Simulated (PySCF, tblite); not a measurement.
# C₆H₁₀BF₃: geometry, infrared bands and NMR shifts

Aim: predict the infrared bands and NMR shifts of C₆H₁₀BF₃ (`CC(C)=C[C@H](CF)B(F)F`).

The runs use tblite 0.8.0 and PySCF 2.14.0, with density-fitted response routines of our own; the level of theory stands in each step. All values are computed, except where a source is named. Atoms are numbered from 0 throughout.

### 1 Starting geometry

20 atoms, charge 0, multiplicity 1; geometry from: force field or distance geometry start.

Bonds of the start (Å): C0–C1 1.51, C1–C2 1.48, C1–C3 1.34, C3–C4 1.49, C4–C5 1.53, C5–F6 1.39, C4–B7 1.58, B7–F8 1.45, B7–F9 1.45, C0–H10 1.11, C0–H11 1.11, C0–H12 1.10, C2–H13 1.10, C2–H14 1.11, C2–H15 1.12, C3–H16 1.10, C4–H17 1.12, C5–H18 1.12, C5–H19 1.09.

### 2 Relaxing the molecule with GFN2-xTB

The job: settings as JSON, then the geometry in Å.

```
{"job": {"kind": "relax", "xc": "GFN2-xTB", "basis": "xTB"}, "charge": 0, "multiplicity": 1}
C      1.771700    -0.778800    -0.604200
C      1.189500     0.372600     0.188600
C      2.101800     1.273900     0.932200
C     -0.128700     0.582600     0.250700
C     -1.106200    -0.300700    -0.443400
C     -2.409000     0.476500    -0.658600
F     -2.889900     0.838500     0.589300
B     -1.398700    -1.613600     0.384900
F     -1.509000    -2.869700    -0.336400
F     -1.947700    -1.542700     1.726600
H      2.208300    -0.339100    -1.522600
H      0.976300    -1.517900    -0.844000
H      2.595000    -1.223000    -0.022100
H      2.384900     0.838200     1.902700
H      3.034100     1.385900     0.340600
H      1.692100     2.308700     1.021700
H     -0.452000     1.436800     0.871100
H     -0.745000    -0.590900    -1.457600
H     -2.217000     1.436800    -1.193500
H     -3.155800    -0.163500    -1.129000
```

On the command line:

```sh
> OMP_NUM_THREADS=1 python probes_run.py task.json out
```

This one command runs all jobs of the session in turn.

What it wrote:

```text
step      E/eV     max force
  0    -909.36249    3.913
  1    -909.90120    2.443
  2    -910.03401    3.597
  3    -910.17862    0.952
  4    -910.22096    0.453
  5    -910.25821    0.426
  6    -910.26621    0.331
  7    -910.28462    0.296
  8    -910.29218    0.322
  9    -910.30060    0.203
 10    -910.30646    0.180
 11    -910.31182    0.157
 12    -910.31561    0.197
 13    -910.31888    0.139
 14    -910.32215    0.117
 15    -910.32576    0.141
 16    -910.32883    0.152
 17    -910.33085    0.101
 18    -910.33229    0.086
 19    -910.33363    0.090
 20    -910.33488    0.115
 21    -910.33580    0.072
 22    -910.33647    0.052
 23    -910.33718    0.068
 24    -910.33808    0.115
 25    -910.33893    0.102
 26    -910.33949    0.046
 27    -910.33988    0.045
 28    -910.34037    0.077
 29    -910.34112    0.118
 30    -910.34205    0.111
 31    -910.34291    0.065
 32    -910.34362    0.072
 33    -910.34431    0.078
 34    -910.34510    0.097
 35    -910.34581    0.064
 36    -910.34629    0.042
 37    -910.34661    0.042
 38    -910.34691    0.062
 39    -910.34721    0.055
 40    -910.34746    0.035
 41    -910.34767    0.037
 42    -910.34789    0.041
 43    -910.34814    0.040
 44    -910.34844    0.041
 45    -910.34877    0.045
 46    -910.34915    0.055
 47    -910.34963    0.060
 48    -910.35019    0.052
 49    -910.35080    0.061
 50    -910.35138    0.054
 51    -910.35188    0.046
 52    -910.35227    0.040
 53    -910.35254    0.031
 54    -910.35274    0.030
 55    -910.35290    0.031
 56    -910.35301    0.047
 57    -910.35316    0.024
 58    -910.35328    0.019
 59    -910.35337    0.027
 60    -910.35348    0.026
 61    -910.35356    0.016
 62    -910.35362    0.018
 63    -910.35368    0.018
 64    -910.35376    0.023
 65    -910.35383    0.022
 66    -910.35389    0.016
 67    -910.35393    0.017
 68    -910.35397    0.016
 69    -910.35403    0.021
 70    -910.35409    0.025
 71    -910.35416    0.025
 72    -910.35423    0.022
 73    -910.35430    0.022
 74    -910.35438    0.025
 75    -910.35448    0.025
 76    -910.35460    0.028
 77    -910.35473    0.029
 78    -910.35488    0.030
 79    -910.35503    0.031
 80    -910.35516    0.029
 81    -910.35524    0.019
 82    -910.35530    0.019
 83    -910.35535    0.017
 84    -910.35538    0.011
 85    -910.35540    0.010
 86    -910.35541    0.018
 87    -910.35544    0.017
 88    -910.35549    0.013
 89    -910.35553    0.015
 90    -910.35556    0.015
 91    -910.35559    0.013
 92    -910.35565    0.018
 93    -910.35574    0.025
 94    -910.35585    0.025
 95    -910.35595    0.017
 96    -910.35602    0.017
 97    -910.35608    0.017
 98    -910.35614    0.020
 99    -910.35621    0.018
100    -910.35628    0.019
101    -910.35635    0.019
102    -910.35644    0.023
103    -910.35654    0.023
104    -910.35664    0.019
105    -910.35673    0.021
106    -910.35682    0.036
107    -910.35692    0.034
108    -910.35706    0.025
109    -910.35727    0.029
110    -910.35736    0.027
111    -910.35760    0.031
112    -910.35783    0.042
113    -910.35809    0.042
114    -910.35815    0.108
115    -910.35870    0.053
116    -910.35931    0.065
117    -910.35147    0.600
118    -910.36078    0.140
119    -910.36171    0.100
120    -910.35265    0.794
121    -910.36299    0.055
122    -910.36390    0.069
123    -910.35318    0.840
124    -910.36524    0.095
125    -910.36607    0.108
126    -910.36587    0.468
127    -910.36793    0.137
128    -910.36850    0.151
129    -910.36974    0.169
130    -910.37021    0.119
131    -910.37051    0.033
132    -910.37077    0.029
133    -910.37127    0.031
134    -910.37148    0.032
135    -910.37166    0.039
136    -910.37185    0.041
137    -910.37207    0.044
138    -910.37231    0.041
139    -910.37248    0.034
140    -910.37259    0.028
141    -910.37272    0.024
142    -910.37288    0.029
143    -910.37306    0.035
144    -910.37321    0.024
145    -910.37335    0.023
146    -910.37345    0.026
147    -910.37363    0.044
148    -910.37380    0.044
149    -910.37394    0.034
150    -910.37403    0.023
151    -910.37411    0.016
152    -910.37417    0.021
153    -910.37424    0.027
154    -910.37433    0.028
155    -910.37447    0.021
156    -910.37457    0.034
157    -910.37467    0.027
158    -910.37474    0.028
159    -910.37483    0.030
160    -910.37494    0.022
161    -910.37506    0.025
162    -910.37513    0.033
163    -910.37520    0.022
164    -910.37525    0.015
165    -910.37531    0.012
166    -910.37537    0.015
167    -910.37545    0.017
168    -910.37551    0.016
169    -910.37555    0.026
170    -910.37560    0.020
171    -910.37564    0.018
172    -910.37569    0.014
173    -910.37574    0.015
174    -910.37578    0.014
175    -910.37584    0.016
176    -910.37589    0.016
177    -910.37595    0.028
178    -910.37601    0.025
179    -910.37610    0.040
180    -910.37621    0.025
181    -910.37634    0.026
182    -910.37643    0.023
183    -910.37656    0.025
184    -910.37673    0.032
185    -910.37692    0.040
186    -910.37704    0.038
187    -910.37717    0.035
188    -910.37731    0.027
189    -910.37763    0.028
190    -910.37774    0.028
191    -910.37785    0.020
192    -910.37789    0.016
193    -910.37792    0.013
194    -910.37795    0.013
195    -910.37797    0.010
196    -910.37798    0.009
```

Relaxation path: (not every step is listed)

| step | energy from step 0 (eV) | largest force (eV/Å) |
| --- | --- | --- |
| 0 | 0.0000 | 3.9132 |
| 1 | -0.5387 | 2.4429 |
| 2 | -0.6715 | 3.5974 |
| 3 | -0.8161 | 0.9521 |
| 4 | -0.8585 | 0.4532 |
| 5 | -0.8957 | 0.4258 |
| 6 | -0.9037 | 0.3309 |
| 7 | -0.9221 | 0.2958 |
| 8 | -0.9297 | 0.3221 |
| 26 | -0.9770 | 0.0463 |
| 44 | -0.9860 | 0.0409 |
| 62 | -0.9911 | 0.0179 |
| 80 | -0.9927 | 0.0287 |
| 98 | -0.9937 | 0.0203 |
| 116 | -0.9968 | 0.0653 |
| 134 | -1.0090 | 0.0319 |
| 152 | -1.0117 | 0.0211 |
| 170 | -1.0131 | 0.0202 |
| 188 | -1.0148 | 0.0266 |
| 191 | -1.0154 | 0.0204 |
| 192 | -1.0154 | 0.0160 |
| 193 | -1.0154 | 0.0132 |
| 194 | -1.0155 | 0.0129 |
| 195 | -1.0155 | 0.0100 |
| 196 | -1.0155 | 0.0091 |

Distances of close pairs at the start and the end, largest changes first:

| bond | before (Å) | after (Å) | change (Å) |
| --- | --- | --- | --- |
| B7–F9 | 1.451 | 1.311 | -0.140 |
| B7–F8 | 1.453 | 1.322 | -0.131 |
| C2–H15 | 1.117 | 1.086 | -0.030 |
| C3–C4 | 1.489 | 1.518 | +0.029 |
| C3–H16 | 1.104 | 1.080 | -0.024 |
| C0–H11 | 1.112 | 1.088 | -0.024 |
| C4–H17 | 1.115 | 1.093 | -0.022 |
| C5–H18 | 1.116 | 1.096 | -0.020 |

The next job starts from the end point, and lists it.

### 3 Harmonic vibrations with GFN2-xTB

The job: settings as JSON, then the geometry in Å.

```
{"job": {"kind": "ir", "xc": "GFN2-xTB", "basis": "xTB"}, "charge": 0, "multiplicity": 1}
C      1.788312    -0.713859    -0.709154
C      1.166884     0.303939     0.203686
C      2.124691     1.134769     1.000938
C     -0.146443     0.475060     0.309154
C     -1.202173    -0.310467    -0.446948
C     -2.387293     0.597389    -0.790121
F     -2.981730     1.093559     0.341261
B     -1.531098    -1.538007     0.508663
F     -0.771307    -2.619644     0.507581
F     -2.485447    -1.564384     1.407667
H      1.491602    -0.538776    -1.742930
H      1.469253    -1.718224    -0.437764
H      2.872124    -0.667431    -0.652743
H      2.731666     0.492679     1.638498
H      2.798985     1.672792     0.335218
H      1.601071     1.853051     1.625732
H     -0.547565     1.204176     0.997908
H     -0.779012    -0.662680    -1.391447
H     -2.055540     1.465693    -1.370122
H     -3.162127     0.051045    -1.338111
```

What it wrote:

```text
mode    cm-1     km/mol
  1      16.9      0.22
  2      57.4      0.38
  3      67.3      0.30
  4      81.3      4.32
  5      91.3      1.22
  6     127.9      1.45
  7     165.4      2.95
  8     186.4      3.31
  9     221.5      1.54
 10     270.4      4.42
 11     303.2      1.81
 12     380.2      7.34
 13     432.8     20.22
 14     466.6     11.56
 15     489.5     12.69
 16     563.9     78.60
 17     623.7      4.44
 18     754.4      3.09
 19     837.3     16.18
 20     860.9      2.33
 21     940.8     11.79
 22     969.7     22.13
 23     984.3      2.56
 24     993.8      4.01
 25    1057.2      5.05
 26    1067.9      7.27
 27    1085.6     53.05
 28    1124.2     54.52
 29    1152.7     28.06
 30    1193.0     71.79
 31    1222.8     85.63
 32    1242.7     88.64
 33    1272.4    155.22
 34    1300.7    374.71
 35    1326.5     45.95
 36    1341.9     26.12
 37    1399.2     11.76
 38    1405.2      4.48
 39    1446.5      0.59
 40    1476.8      7.40
 41    1479.9      6.10
 42    1486.2      2.47
 43    1491.2      0.87
 44    1720.8     16.32
 45    2935.9     29.86
 46    2945.3     31.68
 47    2960.7     26.19
 48    3000.7     11.50
 49    3003.9     34.26
 50    3015.1     24.55
 51    3032.6     10.87
 52    3050.1     17.45
 53    3055.9     30.36
 54    3083.9     23.77
```

The strongest bands and the atoms that carry them (share of the mass-weighted mode):

| cm⁻¹ | km/mol | atoms |
| --- | --- | --- |
| 564 | 78.6 | B7 61 %, C3 11 % |
| 1086 | 53.0 | C5 40 %, C4 18 %, F6 17 % |
| 1124 | 54.5 | C3 24 %, C4 22 %, H17 12 % |
| 1193 | 71.8 | H17 31 %, B7 22 % |
| 1223 | 85.6 | H18 34 %, H19 26 % |
| 1243 | 88.6 | C1 19 %, H17 17 %, H19 13 %, C4 13 % |
| 1272 | 155.2 | B7 23 %, C4 22 %, H17 16 %, C1 10 % |
| 1301 | 374.7 | B7 67 %, F9 19 % |

### 4 Shielding tensors: PBE0/pcSseg-1

Settings changed since step 3:

```diff
@@ -1,2 +1,2 @@
-{"job": {"kind": "ir", "xc": "GFN2-xTB", "basis": "xTB"}, "charge": 0, "multiplicity": 1}
+{"job": {"kind": "nmr", "xc": "PBE0", "basis": "pcSseg-1"}, "charge": 0, "multiplicity": 1}
 C      1.788312    -0.713859    -0.709154
```

Method: GIAO PBE0/pcSseg-1 NMR shielding, non-relativistic, gas phase.

What it wrote:

```text
coarse grid: 17064 points
cycle   1  E = -558.3023713878  dE =  1.144e+00  |g| = 7.945e-01  |ddm| = 3.909e+00
cycle   2  E = -558.2331294389  dE =  6.924e-02  |g| = 1.079e+00  |ddm| = 1.225e+00
cycle   3  E = -558.4138279738  dE = -1.807e-01  |g| = 8.699e-02  |ddm| = 7.114e-01
cycle   4  E = -558.4151076835  dE = -1.280e-03  |g| = 4.154e-02  |ddm| = 9.664e-02
cycle   5  E = -558.4154720956  dE = -3.644e-04  |g| = 1.326e-02  |ddm| = 4.206e-02
cycle   6  E = -558.4155106604  dE = -3.856e-05  |g| = 4.215e-03  |ddm| = 1.396e-02
cycle   7  E = -558.4155149892  dE = -4.329e-06  |g| = 6.079e-04  |ddm| = 3.997e-03
final grid: 166992 points
cycle   8  E = -558.4897335681  dE = -9.941e-05  |g| = 9.434e-03  |ddm| = 4.584e-02
cycle   9  E = -558.4897282517  dE =  5.316e-06  |g| = 1.083e-02  |ddm| = 1.765e-02
cycle  10  E = -558.4897549785  dE = -2.673e-05  |g| = 1.186e-03  |ddm| = 9.221e-03
cycle  11  E = -558.4897551793  dE = -2.009e-07  |g| = 2.970e-04  |ddm| = 1.158e-03
cycle  12  E = -558.4897551927  dE = -1.341e-08  |g| = 6.757e-05  |ddm| = 2.631e-04
cycle  13  E = -558.4897551936  dE = -8.738e-10  |g| = 3.147e-05  |ddm| = 9.082e-05
converged SCF energy = -558.4897551936

GIAO shielding tensors (ppm)
atom      isotropic    diamagn.    paramagn.     s11        s22        s33       span
  0 C      166.919     249.557     -82.638    156.862    159.040    184.854     27.992
  1 C       39.728     262.495    -222.767    -75.595     35.148    159.631    235.226
  2 C      156.517     247.139     -90.623    134.966    148.791    185.793     50.827
  3 C       63.651     260.158    -196.507    -41.329     92.515    139.767    181.096
  4 C      152.915     254.067    -101.152    143.168    149.300    166.277     23.109
  5 C      101.798     240.019    -138.221     66.344     86.412    152.638     86.294
  6 F      428.501     475.402     -46.902    392.936    425.344    467.222     74.286
  7 B       75.878     194.422    -118.544     58.097     79.845     89.693     31.596
  8 F      249.077     469.535    -220.457     91.995    307.685    347.552    255.557
  9 F      246.455     466.634    -220.179     83.848    291.218    364.301    280.453
 10 H       29.857      31.542      -1.685     25.740     28.873     34.958      9.218
 11 H       29.467      31.460      -1.993     24.056     29.672     34.673     10.616
 12 H       30.228      30.398      -0.171     25.745     29.547     35.391      9.645
 13 H       29.664      29.250       0.414     26.181     27.729     35.083      8.901
 14 H       29.718      29.158       0.560     26.146     27.732     35.274      9.128
 15 H       29.835      30.765      -0.930     25.591     29.206     34.707      9.116
 16 H       25.942      36.124     -10.181     22.510     24.720     30.597      8.087
 17 H       29.789      34.822      -5.033     26.362     29.831     33.175      6.814
 18 H       27.052      29.104      -2.052     22.208     27.623     31.325      9.117
 19 H       26.730      27.604      -0.874     22.167     27.099     30.926      8.759
```

Run time: 69 s. Hardware: 1 thread of Arm Neoverse N1, shared host; peak memory 0.97 GiB.

The references, computed at this level on geometries of the same kind, shield at (ppm): 1H TMS 31.72, 13C TMS 186.9, 19F CFCl3 170.9, 11B BF3·OEt2 100.1. Their shielding less the atom's gives the shift. The references are single molecules in the gas phase. Atoms listed in one row are averaged.

| atoms | environment | σ (ppm) | δ (ppm) | δ scaled to CDCl3 |
| --- | --- | --- | --- | --- |
| C1 | fully substituted alkene carbon | 39.7 | 147.2 | 141.7 |
| C3 | alkene CH | 63.7 | 123.3 | 118.4 |
| C5 | sp3 CH2 bonded to F | 101.8 | 85.1 | 81.2 |
| C4 | allylic sp3 CH bonded to B | 152.9 | 34.0 | 31.3 |
| C2 | allylic methyl carbon | 156.5 | 30.4 | 27.8 |
| C0 | allylic methyl carbon | 166.9 | 20.0 | 17.6 |
| H16 | hydrogen on an alkene CH | 25.94 | 5.77 | 5.55 |
| H19 | hydrogen on an sp3 CH2 bonded to F | 26.73 | 4.99 | 4.81 |
| H18 | hydrogen on an sp3 CH2 bonded to F | 27.05 | 4.67 | 4.50 |
| H13, H14, H15 | hydrogen on an allylic methyl carbon | 29.74 | 1.98 | 1.97 |
| H17 | hydrogen on an allylic sp3 CH bonded to B | 29.79 | 1.93 | 1.92 |
| H10, H11, H12 | hydrogen on an allylic methyl carbon | 29.85 | 1.87 | 1.86 |
| F8, F9 | fluorine bonded to B | 247.8 | -76.8 | – |
| F6 | fluorine on an sp3 carbon | 428.5 | -257.6 | – |
| B7 | boron bonded to C, 2 F | 75.9 | 24.2 | – |

The scaled column applies a straight-line fit of computed shieldings to shifts measured in CDCl3, and one for carbons that bear F (root-mean-square error 0.16 ppm for H, 1.9 ppm for C).

Charges from the same density, by scheme (e):

| atoms | Mulliken | IAO | Hirshfeld | ESP fit |
| --- | --- | --- | --- | --- |
| C0 | -0.19 | -0.44 | -0.12 | -0.59 |
| C1 | -0.41 | 0.03 | 0.02 | 0.50 |
| C2 | -0.15 | -0.42 | -0.12 | -0.69 |
| C3 | -0.12 | -0.18 | -0.07 | -0.49 |
| C4 | -0.48 | -0.32 | -0.11 | -0.09 |
| C5 | 0.23 | 0.05 | 0.03 | 0.00 |
| F6 | -0.33 | -0.32 | -0.11 | -0.22 |
| B7 | 0.81 | 0.73 | 0.31 | 0.66 |
| F8, F9 | -0.28 | -0.31 | -0.14 | -0.28 |

Mayer bond orders: C0–C1 1.06, C1–C2 1.08, C1–C3 1.86, C3–C4 0.99, C4–C5 1.03, C5–F6 0.89, C4–B7 0.89, B7–F8 1.10, B7–F9 1.15.

### 5 Summary of results

| quantity | value |
| --- | --- |
| strongest single infrared mode (GFN2-xTB) | 1301 cm⁻¹, 375 km/mol |
| zero-point energy (GFN2-xTB) | 96.2 kcal/mol |
| 13C shifts against TMS (PBE0/pcSseg-1) | 147.2, 123.3, 85.1, 34.0, 30.4, 20.0 ppm |
| 1H shifts against TMS (PBE0/pcSseg-1) | 5.77, 4.99, 4.67, 1.98, 1.93, 1.87 ppm |
| 19F shifts against CFCl3 (PBE0/pcSseg-1) | -76.8, -257.6 ppm |
| 11B shifts against BF3·OEt2 (PBE0/pcSseg-1) | 24.2 ppm |

What this shows: Relaxing lowered the energy by 1.015 eV in 196 steps; the bonded pair that moved most is B7–F9, from 1.451 to 1.311 Å. All 54 modes are real, so the xTB geometry is a minimum. The strongest single mode, at 1301 cm⁻¹, moves mainly B7. GFN2-xTB is a fitted tight-binding method: band positions and strengths are rough. Its intensities can rank the bands wrongly. The most deshielded hydrogen is H16 (hydrogen on an alkene CH), at 5.77 ppm: olefinic region. At PBE0/pcSseg-1: Shielding is most anisotropic at F8, F9 (span 268 ppm, paramagnetic term -220 ppm).
